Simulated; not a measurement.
# BWO4: a trial structure relaxed, part 2 of 3

Where does this trial cell of BWO4 go when cell and atoms are let free?

DFT PBE+D3(BJ), scalar-relativistic, plane waves, PAW. The steps go on from the part before.

**3. Rough relaxation on the coarse mesh**

The input, input.yaml:

```yaml
crystal:
  lattice:
    - [1.08251272, 0.62498901, 7.45058734]
    - [-1.08251272, 0.62498901, 7.45058734]
    - [0.0, -1.24997802, 7.45058734]
  atoms:
    - { symbol: B, position: [0.0, 0.0, 0.0] }
    - { symbol: W, position: [0.5, 0.5, 0.5] }
    - { symbol: O, position: [0.88959009, 0.88959009, 0.88959009] }
    - { symbol: O, position: [0.64494305, 0.64494305, 0.64494305] }
    - { symbol: O, position: [0.35505695, 0.35505695, 0.35505695] }
    - { symbol: O, position: [0.11040991, 0.11040991, 0.11040991] }
basis:
  ecutwfc: 420
kpoints:
  mp_grid: { grid: [12, 12, 12] }
hamiltonian:
  xc: pbe
  dispersion: d3bj
scf:
  occupations: { method: gaussian, width: 0.1 }
  lower_state_search: "off"
output:
  forces: true
  stress: true
  eigenvalues: true
  populations: true
magnetization:
  spin_polarized: true
relax:
  adjacent_minimum: "off"
  f_tol: 0.04
  max_steps: 70
  cell: { stress_tol: 0.4 }
```

Launch:

```sh
> dft run input.yaml --threads 1 --pin off --max-ram 2560MiB --backend cpu --events-out ev --progress --plain --runs-dir out
```

The log of the run:

```text
Warning: RAYON_NUM_THREADS=1 ignored (pool sized by the plan → 1); use --threads N
basis.fft_grid_basis auto: the FFT boxes are laid along the combinations [[1, 0, -1], [0, 1, -1], [0, 0, 1]] of the cell's own vectors, 2.165, 2.165 and 7.555 Å long. The dense box has 15×15×54 points. Along the cell's own vectors, as sized, it would have 54×54×54, 12.96 times as many. Of the 12 symmetry operations that the crystal satisfies within crystal.symmetry.tolerance (time reversal apart; of a slab, those that keep its plane) the dense box along the cell's own vectors carries 12, and the one as laid loses 8 of those. basis.fft_grid_basis: typed keeps the cell's own vectors: state it where this run's energies or levels are differenced outside the engine with another run's, or held beside a run that keeps those vectors.
band count auto-derived: 29 (N_el = 41.0; filled up to band 21; 27 by the electrons, moments and atoms)
Engine: dft, x86_64-unknown-linux-gnu
Pseudopotentials: kind: paw
Pseudopotential: B, paw, valence charge 3, recommended cutoff 420 eV (normal), B.paw
Pseudopotential: W, paw, valence charge 14, recommended cutoff 420 eV (normal), W.paw
Pseudopotential: O, paw, valence charge 6, recommended cutoff 420 eV (normal), O.paw
Functional definition: PBE
  parameter kappa = 0.804
  parameter beta = 0.06672455060314922
  exchange = pbe_x(kappa = kappa, mu = beta*pi^2/3)
  correlation = pbe_c(beta = beta)
Crystal: 6 atoms, lattice volume = 30.245 Å³
Basis set: ecut = 420 eV, 619 PW (Γ), FFT grids on a1−a3, a2−a3, a3, exchange–correlation on 30×30×108 points (8 copies of the dense FFT grid, shifted against one another)
Bands: 29, of which v1, the nominal top of the filled ones, is band 21 counted from 1 (20 counted from 0)
Symmetry: 12 space group operations
Space group: R-3m (ITA 166), of the structure as read, at distance tolerance 3.1e-5 Å
k-points: 189 of 1728
Non-local potential: B, projectors of the file, l = 0: 2, l = 1: 2, l = 2: 1
Non-local potential: W, projectors of the file, l = 0: 3, l = 1: 2, l = 2: 2, l = 3: 1
Non-local potential: O, projectors of the file, l = 0: 2, l = 1: 2, l = 2: 1
PAW form: soft (Blöchl's): semilocal exchange-correlation on the pseudo side does not see the compensation charge
PAW one-centre angular grid: B, 110 points (default); XC on 64 Gauss nodes
PAW one-centre angular grid: W, 590 points (default); XC on 64 Gauss nodes
PAW one-centre angular grid: O, 110 points (default); XC on 64 Gauss nodes
Initial density: superposition of atomic densities (chi_scale 0.1, normalization cell, long waves 64 % of neutral atoms (reshape's long-wave potential 1.64 eV rms, cloud 2.28 Å wide))
Initial wavefunctions: pseudopotential atomic-orbital guess
Functional: x = pbe(κ = 0.804, μ = 0.2195149727645171), c = pbe(β = 0.06672455060314922)
SCF iter   1: F=—  HF=-12788.330181 eV  |F-HF|=—  |Δ(HF+E_count)|=         —  Δρ=1.29e-1 (↑1.29e-1 ↓1.29e-1)  dr2=1.24e2  dr2_m=0.00e0  M=0.000 μB ∫|m|=0.000 μB  β_m=0.30  ethr=3.10e-3  ⟨swp⟩=7.7  Hψ=31577  notcnv=0  defer=92
preconditioner: auto → none  [metal: Δε(μ)=0.006 eV  Ē_g=21.320 eV  σ=0.100 eV  W_gap=0.03  n_scr=6 (ndim 8)  ℏωp=38.8 eV  f_vac=0.000  D(μ)=2.59/eV (n_scr^D=38)  sad-step TF]
SCF iter   2: F=—  HF=-12782.762742 eV  |F-HF|=—  |Δ(HF+E_count)|=    5.57e0  Δρ=8.10e-2 (↑8.10e-2 ↓8.10e-2)  dr2=4.42e1  dr2_m=0.00e0  M=0.000 μB ∫|m|=0.000 μB  β_m=0.47  ethr=3.10e-3  ⟨swp⟩=3.4  Hψ=10985  notcnv=0  defer=601
SCF iter   3: F=—  HF=-12776.658406 eV  |F-HF|=—  |Δ(HF+E_count)|=    6.10e0  Δρ=8.28e-2 (↑8.28e-2 ↓7.28e-2)  dr2=1.29e0  dr2_m=1.48e0  M=2.031 μB ∫|m|=2.031 μB  ethr=3.10e-3  ⟨swp⟩=3.9  Hψ=14357  notcnv=0  defer=567
Mixer restart at iter 3: flushing history
SCF iter   4: F=—  HF=-12777.767884 eV  |F-HF|=—  |Δ(HF+E_count)|=         —  Δρ=3.64e-2 (↑3.13e-2 ↓3.64e-2)  dr2=4.56e-1  dr2_m=1.30e-1  M=1.108 μB ∫|m|=1.117 μB  β_m=0.50  ethr=3.10e-3  ⟨swp⟩=4.0  Hψ=23271  notcnv=0  defer=528
SCF iter   5: F=—  HF=-12777.829199 eV  |F-HF|=—  |Δ(HF+E_count)|=   6.13e-2  Δρ=2.25e-2 (↑2.25e-2 ↓1.99e-2)  dr2=7.27e-1  dr2_m=4.89e-2  M=1.026 μB ∫|m|=1.032 μB  β_m=0.47  ethr=1.11e-3  ⟨swp⟩=3.3  Hψ=21226  notcnv=0  defer=1137
SCF iter   6: F=—  HF=-12778.064435 eV  |F-HF|=—  |Δ(HF+E_count)|=   2.35e-1  Δρ=4.07e-2 (↑2.44e-2 ↓4.07e-2)  dr2=4.31e0  dr2_m=9.03e-2  M=0.779 μB ∫|m|=0.795 μB  β_m=0.32  ethr=1.11e-3  ⟨swp⟩=3.7  Hψ=21131  notcnv=0  defer=1101  recentre
SCF iter   7: F=—  HF=-12777.800402 eV  |F-HF|=—  |Δ(HF+E_count)|=   2.64e-1  Δρ=1.45e-2 (↑1.45e-2 ↓1.16e-2)  dr2=4.68e-1  dr2_m=1.97e-2  M=0.962 μB ∫|m|=0.965 μB  β_m=0.26  ethr=1.11e-3  ⟨swp⟩=2.9  Hψ=18278  notcnv=0  defer=1291
SCF iter   8: F=—  HF=-12777.780729 eV  |F-HF|=—  |Δ(HF+E_count)|=   1.97e-2  Δρ=3.34e-3 (↑3.10e-3 ↓3.34e-3)  dr2=2.54e-2  dr2_m=1.00e-3  M=0.951 μB ∫|m|=0.952 μB  β_m=0.29  ethr=1.11e-3  ⟨swp⟩=1.6  Hψ=14239  notcnv=0  defer=1138
SCF iter   9: F=—  HF=-12777.777593 eV  |F-HF|=—  |Δ(HF+E_count)|=   3.14e-3  Δρ=2.46e-3 (↑2.46e-3 ↓1.69e-3)  dr2=1.17e-3  dr2_m=8.28e-4  M=0.953 μB ∫|m|=0.954 μB  β_m=0.38  ethr=6.20e-5  ⟨swp⟩=2.0  Hψ=11857  notcnv=0  defer=1138
SCF iter  10: F=—  HF=-12777.777798 eV  |F-HF|=—  |Δ(HF+E_count)|=   2.05e-4  Δρ=9.67e-4 (↑9.67e-4 ↓8.75e-4)  dr2=5.58e-5  dr2_m=1.94e-4  M=0.947 μB ∫|m|=0.948 μB  β_m=0.55  ethr=2.85e-6  ⟨swp⟩=2.0  Hψ=15259  notcnv=0  defer=1138
SCF iter  11: F=—  HF=-12777.777880 eV  |F-HF|=—  |Δ(HF+E_count)|=   8.25e-5  Δρ=6.26e-4 (↑6.26e-4 ↓3.22e-4)  dr2=1.23e-4  dr2_m=5.61e-5  M=0.942 μB ∫|m|=0.943 μB  β_m=0.61  ethr=1.36e-7  ⟨swp⟩=2.1  Hψ=17483  notcnv=0  defer=1138
SCF iter  12: F=—  HF=-12777.777889 eV  |F-HF|=—  |Δ(HF+E_count)|=   8.85e-6  Δρ=3.82e-4 (↑3.82e-4 ↓2.75e-4)  dr2=3.60e-5  dr2_m=2.85e-5  M=0.940 μB ∫|m|=0.941 μB  β_m=0.63  ethr=1.36e-7  ⟨swp⟩=1.5  Hψ=12692  notcnv=0  defer=1138
SCF iter  13: F=—  HF=-12777.777870 eV  |F-HF|=—  |Δ(HF+E_count)|=   1.91e-5  Δρ=1.64e-4 (↑1.64e-4 ↓1.58e-4)  dr2=2.57e-7  dr2_m=7.03e-6  M=0.936 μB ∫|m|=0.937 μB  β_m=0.82  ethr=8.78e-8  ⟨swp⟩=2.0  Hψ=15258  notcnv=0  defer=1138
SCF iter  14: F=—  HF=-12777.777878 eV  |F-HF|=—  |Δ(HF+E_count)|=   8.09e-6  Δρ=8.78e-5 (↑8.78e-5 ↓4.14e-5)  dr2=1.45e-5  dr2_m=7.19e-7  M=0.933 μB ∫|m|=0.933 μB  β_m=0.82  ethr=2.44e-10  ⟨swp⟩=14.5  Hψ=71809  notcnv=0
SCF iter  15: F=—  HF=-12777.777878 eV  |F-HF|=—  |Δ(HF+E_count)|=   4.21e-7  Δρ=4.40e-5 (↑4.40e-5 ↓2.04e-5)  dr2=5.44e-6  dr2_m=1.10e-7  M=0.931 μB ∫|m|=0.932 μB  β_m=0.67  ethr=6.27e-10  ⟨swp⟩=3.0  Hψ=22086  notcnv=0
SCF iter  16: F=—  HF=-12777.777877 eV  |F-HF|=—  |Δ(HF+E_count)|=   3.11e-7  Δρ=2.05e-5 (↑1.92e-5 ↓2.05e-5)  dr2=7.33e-7  dr2_m=2.63e-8  M=0.932 μB ∫|m|=0.932 μB  β_m=0.53  ethr=6.27e-10  ⟨swp⟩=3.0  Hψ=18216  notcnv=0
iter 17 did not close the SCF: its close was put off for a magnetic moment that had not settled (scf_convergence_deferred on its scf_iter line)
SCF iter  17: F=-12777.777877 eV  HF=-12777.777877 eV  |F-HF|=1.85e-9  |Δ(HF+E_count)|=   8.29e-8  Δρ=3.41e-6 (↑2.71e-6 ↓3.41e-6)  dr2=3.38e-9  dr2_m=2.06e-9  M=0.932 μB ∫|m|=0.932 μB  β_m=0.59  ethr=2.44e-10  ⟨swp⟩=5.0  Hψ=46280  notcnv=0
SCF iter  18: F=-12777.777877 eV  HF=-12777.777877 eV  |F-HF|=6.62e-10  |Δ(HF+E_count)|=  5.24e-10  Δρ=1.37e-6 (↑1.01e-6 ↓1.37e-6)  dr2=9.13e-10  dr2_m=3.29e-10  M=0.932 μB ∫|m|=0.932 μB  ethr=8.25e-12  ⟨swp⟩=1.8  Hψ=30866  notcnv=0
SCF 1 converged in 18 iterations: F = -12777.777877 eV  dr2 = 9.13e-10
relax step   1: F+E_penalty+E_count = -12777.77787722 eV  Δ(F+E_penalty+E_count) = +0.000e0 eV  max|allowed force component| = 3.055e1 eV/Å  Δτ_max = 0.0000 Å  P = +557.562 GPa  Ω = 30.245 Å³  (18 SCF iters, dr2 threshold 1.00e-7 eV, accepted)
[... from here on, the SCF cycles and remarks between the steps are left out ...]
relax step   2: F+E_penalty+E_count = -12791.99112321 eV  Δ(F+E_penalty+E_count) = -1.421e1 eV  max|allowed force component| = 1.884e1 eV/Å  Δτ_max = 0.0544 Å  P = +311.460 GPa  Ω = 34.162 Å³  energy of the carried Pulay correction = -3.089e-2 eV  (14 SCF iters, dr2 threshold 6.00e-7 eV, accepted)
relax step   3: F+E_penalty+E_count = -12800.59903361 eV  Δ(F+E_penalty+E_count) = -8.608e0 eV  max|allowed force component| = 8.583e0 eV/Å  Δτ_max = 0.0771 Å  P = +150.296 GPa  Ω = 38.709 Å³  energy of the carried Pulay correction = -6.238e-2 eV  (16 SCF iters, dr2 threshold 6.00e-7 eV, accepted)
relax step   4: F+E_penalty+E_count = -12804.32898916 eV  Δ(F+E_penalty+E_count) = -3.730e0 eV  max|allowed force component| = 3.048e0 eV/Å  Δτ_max = 0.0479 Å  P = +53.013 GPa  Ω = 43.951 Å³  energy of the carried Pulay correction = -9.397e-2 eV  (13 SCF iters, dr2 threshold 6.00e-7 eV, accepted)
relax step   5: F+E_penalty+E_count = -12805.18323196 eV  Δ(F+E_penalty+E_count) = -8.542e-1 eV  max|allowed force component| = 1.001e0 eV/Å  Δτ_max = 0.0654 Å  P = +2.350 GPa  Ω = 48.459 Å³  energy of the carried Pulay correction = -1.179e-1 eV  (15 SCF iters, dr2 threshold 6.00e-7 eV, accepted)
relax step   6: F+E_penalty+E_count = -12805.15056744 eV  Δ(F+E_penalty+E_count) = +3.266e-2 eV  max|allowed force component| = 1.443e0 eV/Å  Δτ_max = 0.0680 Å  P = -0.802 GPa  Ω = 47.919 Å³  energy of the carried Pulay correction = -1.152e-1 eV  (11 SCF iters, dr2 threshold 6.00e-7 eV, rejected (line search))
relax step   7: F+E_penalty+E_count = -12805.21719148 eV  Δ(F+E_penalty+E_count) = -3.396e-2 eV  max|allowed force component| = 5.807e-2 eV/Å  Δτ_max = 0.0283 Å  P = +0.200 GPa  Ω = 48.238 Å³  energy of the carried Pulay correction = -1.168e-1 eV  (14 SCF iters, accepted)
relax step   8: F+E_penalty+E_count = -12805.21729885 eV  Δ(F+E_penalty+E_count) = -1.074e-4 eV  max|allowed force component| = 2.192e-2 eV/Å  Δτ_max = 0.0018 Å  P = -0.207 GPa  Ω = 48.271 Å³  energy of the carried Pulay correction = -1.169e-1 eV  (8 SCF iters, dr2 threshold 6.00e-7 eV, accepted)
relax step   9: F+E_penalty+E_count = -12806.75165056 eV  Δ(F+E_penalty+E_count) = -1.534e0 eV  max|allowed force component| = 8.513e-2 eV/Å  Δτ_max = 0.0000 Å  P = +31.489 GPa  Ω = 48.271 Å³  stress off target by 3.56e1 GPa  SCF on the basis re-selected at this cell (its energy is not comparable with the rows above)  (14 SCF iters)
relax step  10: F+E_penalty+E_count = -12807.28093065 eV  Δ(F+E_penalty+E_count) = -5.293e-1 eV  max|allowed force component| = 8.721e-2 eV/Å  Δτ_max = 0.0604 Å  P = +9.768 GPa  Ω = 52.930 Å³  energy of the carried Pulay correction = -4.667e-2 eV  (15 SCF iters, dr2 threshold 6.00e-7 eV, accepted)
relax step  11: F+E_penalty+E_count = -12807.35276970 eV  Δ(F+E_penalty+E_count) = -7.184e-2 eV  max|allowed force component| = 1.598e-1 eV/Å  Δτ_max = 0.0518 Å  P = +1.786 GPa  Ω = 56.024 Å³  energy of the carried Pulay correction = -9.265e-2 eV  (12 SCF iters, dr2 threshold 6.00e-7 eV, accepted)
relax step  12: F+E_penalty+E_count = -12807.34841263 eV  Δ(F+E_penalty+E_count) = +4.357e-3 eV  max|allowed force component| = 1.828e-2 eV/Å  Δτ_max = 0.0125 Å  P = -0.044 GPa  Ω = 56.922 Å³  energy of the carried Pulay correction = -1.055e-1 eV  (10 SCF iters, dr2 threshold 6.00e-7 eV, accepted)
relax step  13: F+E_penalty+E_count = -12807.34705699 eV  Δ(F+E_penalty+E_count) = +1.356e-3 eV  max|allowed force component| = 2.956e-2 eV/Å  Δτ_max = 0.0035 Å  P = -0.020 GPa  Ω = 57.082 Å³  energy of the carried Pulay correction = -1.077e-1 eV  (8 SCF iters, dr2 threshold 6.00e-7 eV, accepted)
relax step  14: F+E_penalty+E_count = -12807.48370455 eV  Δ(F+E_penalty+E_count) = -1.366e-1 eV  max|allowed force component| = 3.731e-2 eV/Å  Δτ_max = 0.0000 Å  P = +1.891 GPa  Ω = 57.082 Å³  stress off target by 2.88e0 GPa  SCF on the basis re-selected at this cell (its energy is not comparable with the rows above)  (10 SCF iters)
relax step  15: F+E_penalty+E_count = -12807.48912587 eV  Δ(F+E_penalty+E_count) = -5.421e-3 eV  max|allowed force component| = 4.083e-2 eV/Å  Δτ_max = 0.0223 Å  P = +0.074 GPa  Ω = 58.669 Å³  energy of the carried Pulay correction = -9.497e-3 eV  (11 SCF iters, dr2 threshold 6.00e-7 eV, accepted)
relax step  16: F+E_penalty+E_count = -12807.48600281 eV  Δ(F+E_penalty+E_count) = +3.123e-3 eV  max|allowed force component| = 1.221e-1 eV/Å  Δτ_max = 0.0135 Å  P = +0.586 GPa  Ω = 59.128 Å³  energy of the carried Pulay correction = -1.265e-2 eV  (10 SCF iters, dr2 threshold 1.04e-7 eV, accepted)
relax step  17: F+E_penalty+E_count = -12807.48693505 eV  Δ(F+E_penalty+E_count) = -9.322e-4 eV  max|allowed force component| = 6.905e-3 eV/Å  Δτ_max = 0.0053 Å  P = -0.051 GPa  Ω = 59.103 Å³  energy of the carried Pulay correction = -1.248e-2 eV  (9 SCF iters, dr2 threshold 6.00e-7 eV, accepted)
relax step  18: F+E_penalty+E_count = -12807.50138753 eV  Δ(F+E_penalty+E_count) = -1.445e-2 eV  max|allowed force component| = 5.000e-3 eV/Å  Δτ_max = 0.0000 Å  P = +0.040 GPa  Ω = 59.103 Å³  stress off target by 4.10e-1 GPa  SCF on the basis re-selected at this cell (its energy is not comparable with the rows above)  (7 SCF iters)
relax step  19: F+E_penalty+E_count = -12807.50033116 eV  Δ(F+E_penalty+E_count) = +1.056e-3 eV  max|allowed force component| = 7.163e-3 eV/Å  Δτ_max = 0.0053 Å  P = +0.007 GPa  Ω = 59.407 Å³  energy of the carried Pulay correction = -1.594e-3 eV  (8 SCF iters, dr2 threshold 4.21e-7 eV, accepted)
relax step  20: F+E_penalty+E_count = -12807.50203155 eV  Δ(F+E_penalty+E_count) = -1.700e-3 eV  max|allowed force component| = 6.910e-3 eV/Å  Δτ_max = 0.0000 Å  P = +0.017 GPa  Ω = 59.407 Å³  stress off target by 1.98e-1 GPa  SCF on the basis re-selected at this cell (its energy is not comparable with the rows above)  (6 SCF iters)
basis re-selected at this cell: Δ(F+E_penalty+E_count) = -1.700e-3 eV, ΔP = +0.010 GPa vs the last step (what re-selecting the basis moved, of the pressure what is left beyond the Pulay correction that the steps carried, after the strain that the cell walked since its last selection, with what the two solves' SCF thresholds leave and, on support functions, any second-order correction that the steps lacked; it is no measure of the basis error at this ecutwfc). This SCF's stress stands 1.98e-1 GPa from its target on what of the cell is left free (relax.cell.stress_tol is 4.00e-1 GPa) and its largest allowed force component is 6.91e-3 eV/Å (relax.f_tol is 4.00e-2 eV/Å): within both
SCF converged after 6 iterations
Magnetization: 0.9158 μB (20.9579 up, 20.0421 down)
Absolute magnetization: 1.0199 μB (∫|ρ↑−ρ↓|, with the PAW one-centre terms)
Spin contamination: 0.0505 ħ² per cell (⟨S²⟩ above its minimum at these occupations)
Per-site moments (μB) at R_I (Å): [(-0.024733668982532635, 0.7253824040584546), (-0.002797963020139493, 0.8381149425285852), (-0.0003315886342235517, 0.8381149425285852), (0.3995767184526948, 0.7253824040584552), (0.3995767184526946, 0.7253824040584546), (-0.0003315886342235568, 0.8381149425285852)]
Free energy (F): -12807.502032 eV
Harris-Foulkes:  -12807.502032 eV  (|F-HF|=2.15e-9)
Internal energy: -12807.489953 eV  (E = F + TS)
E sigma→0 (E₀):  -12807.495992 eV
Entropy (-TS):   -0.012079 eV (-2.013 meV/atom)
Fermi energy:    9.363977 eV
--- Per-component energies (eV) ---
  E_band       = -260.032742
  E_kinetic    = 1194.174796
  E_local      = -3316.917839  (includes V_loc(G=0)·N_el)
  E_nonlocal   = 202.123766
  E_hartree    = 1289.401070
  E_xc         = -591.633698
  E_vxc        = -650.278486  (∫ρ·V_xc dr)
  E_paw        = -9271.055398  (= ΣΔE_a)
  E_vpaw       = -267.946803  (= ΣTr[D̂ρ^β])
  E_aug_tail   = 0.009407  (compensation charges beyond the density's cutoff)
  E_ewald      = -2312.588356
  E_disp       = -1.003702  (pairwise vdW)
  E_smearing   = -0.012079  (= −TS)
  E_closure    = -0.000000  (closes the sum)
  Σ components = -12807.502032   (vs F -12807.502032, Δ=0.00e0)
--- Forces (eV/Å), atoms counted from 1 ---
  atom   1  B     -0.00000000     0.00000000     0.00000000
  atom   2  W     -0.00000000     0.00000000     0.00000000
  atom   3  O     -0.00000000    -0.00000000     0.00469674
  atom   4  O     -0.00000000    -0.00000000    -0.00690996
  atom   5  O      0.00000000     0.00000000     0.00690996
  atom   6  O      0.00000000     0.00000000    -0.00469674
  max |Σ_I F_I| component: 2.60e-18 eV/Å
--- Stress (GPa, compression-positive) ---
       -0.073621       0.000000      -0.000000
        0.000000      -0.073621      -0.000000
       -0.000000      -0.000000       0.197615
  P = ⅓ Tr σ = 0.0168 GPa (0.168 kbar)
--- Band table (eV; the first three rows and the last of 378) ---
  k-point 0 ↑: bands = ["-65.8225", "-30.2063", "-29.5022", "-29.5022", "-11.7718", "-11.4470", "-9.6440", "-7.8900", "0.8481", "3.5207", "3.5207", "4.4504", "5.2319", "6.8136", "6.8136", "7.4601", "7.4601", "7.5602", "7.5602", "8.1280", "9.3389", "9.3493", "9.3493", "14.1356", "14.1356", "14.4547", "15.5387", "15.5810", "18.0989"]
[... 3 lines left out ...]
--- Relaxed structure (16 steps of the walk, 15 accepted, 4 SCFs on fresh bases) ---
  F+E_penalty+E_count = -12807.50203155 eV   max|allowed force component| = 6.910e-3 eV/Å   (the final SCF, on the basis selected at the relaxed cell)
  cell:  # Å, volume = 59.4066 Å³
    - [1.3565430191436378, 0.783200477269887, 9.319167004573352]
    - [-1.3565430191436378, 0.783200477269887, 9.319167004573352]
    - [3.747880792216579e-32, -1.566400954539774, 9.319167004573352]
  atoms:
    - { symbol: B, position: [-7.761014431097328e-20, -7.76101443109803e-20, -7.76101443109772e-20] }
    - { symbol: W, position: [0.5, 0.5, 0.5] }
    - { symbol: O, position: [0.8796197792585407, 0.8796197792585407, 0.8796197792585407] }
    - { symbol: O, position: [0.6380804319279977, 0.6380804319279977, 0.6380804319279977] }
    - { symbol: O, position: [0.3619195680720022, 0.3619195680720022, 0.3619195680720022] }
    - { symbol: O, position: [0.12038022074145932, 0.12038022074145932, 0.12038022074145932] }
--- Löwdin populations: 6 sites ---
  site symbol       q [e]    m [muB]
     0      B      2.4248    -0.0656
     1      W     12.7671    -0.0041
     2      O      6.5146    -0.0026
     3      O      6.2744     0.4968
     4      O      6.2744     0.4968
     5      O      6.5146    -0.0026
  spilling = 0.005614 (of n_electrons = 41.000000)
```

Run time: 24 min. Hardware: 1 thread of Intel Xeon at 2.50GHz (Skylake/Cascade Lake), shared host; peak memory 0.74 GiB.

The steps of the relaxation:

```csv
step,energy from step 1 (eV/cell),largest force component (eV/Å),pressure (GPa),volume (Å³)
1,0.0000,30.5486,557.56,30.24
2,-14.2132,18.8362,311.46,34.16
3,-22.8212,8.5831,150.30,38.71
4,-26.5511,3.0482,53.01,43.95
5,-27.4054,1.0007,2.35,48.46
6,-27.3727,1.4428,-0.80,47.92
7,-27.4393,0.0581,0.20,48.24
8,-27.4394,0.0219,-0.21,48.27
9,-28.9738,0.0851,31.49,48.27
10,-29.5031,0.0872,9.77,52.93
11,-29.5749,0.1598,1.79,56.02
12,-29.5705,0.0183,-0.04,56.92
13,-29.5692,0.0296,-0.02,57.08
14,-29.7058,0.0373,1.89,57.08
15,-29.7112,0.0408,0.07,58.67
16,-29.7081,0.1221,0.59,59.13
17,-29.7091,0.0069,-0.05,59.10
18,-29.7235,0.0050,0.04,59.10
19,-29.7225,0.0072,0.01,59.41
20,-29.7242,0.0069,0.02,59.41
```

Step 1 is the start. Steps 9, 14, 18, 20 each repeat the geometry before them on a plane-wave basis chosen anew, so the energy can jump there without any move. Step 6 was tried and not accepted. The walk judges its steps with a correction for the finite basis (Pulay term) that this column leaves out, so accepted steps can climb here and lower ones be refused.

Lengths and angles in the start's conventional setting:

|  | before | after | change |
| --- | --- | --- | --- |
| a (Å) | 2.165 | 2.713 | +25.3 % |
| b (Å) | 2.165 | 2.713 | +25.3 % |
| c (Å) | 22.352 | 27.958 | +25.1 % |
| volume (Å³/atom) | 5.04 | 9.90 | +96.4 % |
| shortest distance (Å) | 1.341 | 1.759 | +31.1 % |
| space group (0.01 Å) | R-3m | R-3m | same |

Forces and stress were held to the start's 12 operations: a distortion of lower symmetry was not tested.

Per atom:

```tsv
atom	moment in the atom's sphere (μB)	Löwdin electrons
B1	-0.02	2.42
W2	0.00	12.77
O3	0.00	6.51
O4	0.40	6.27
O5	0.40	6.27
O6	0.00	6.51
```

The Löwdin counts miss 0.23 of the 41 electrons, which the atomic orbitals do not span, so they are no charges.

(Continued in part 3 of 3.)
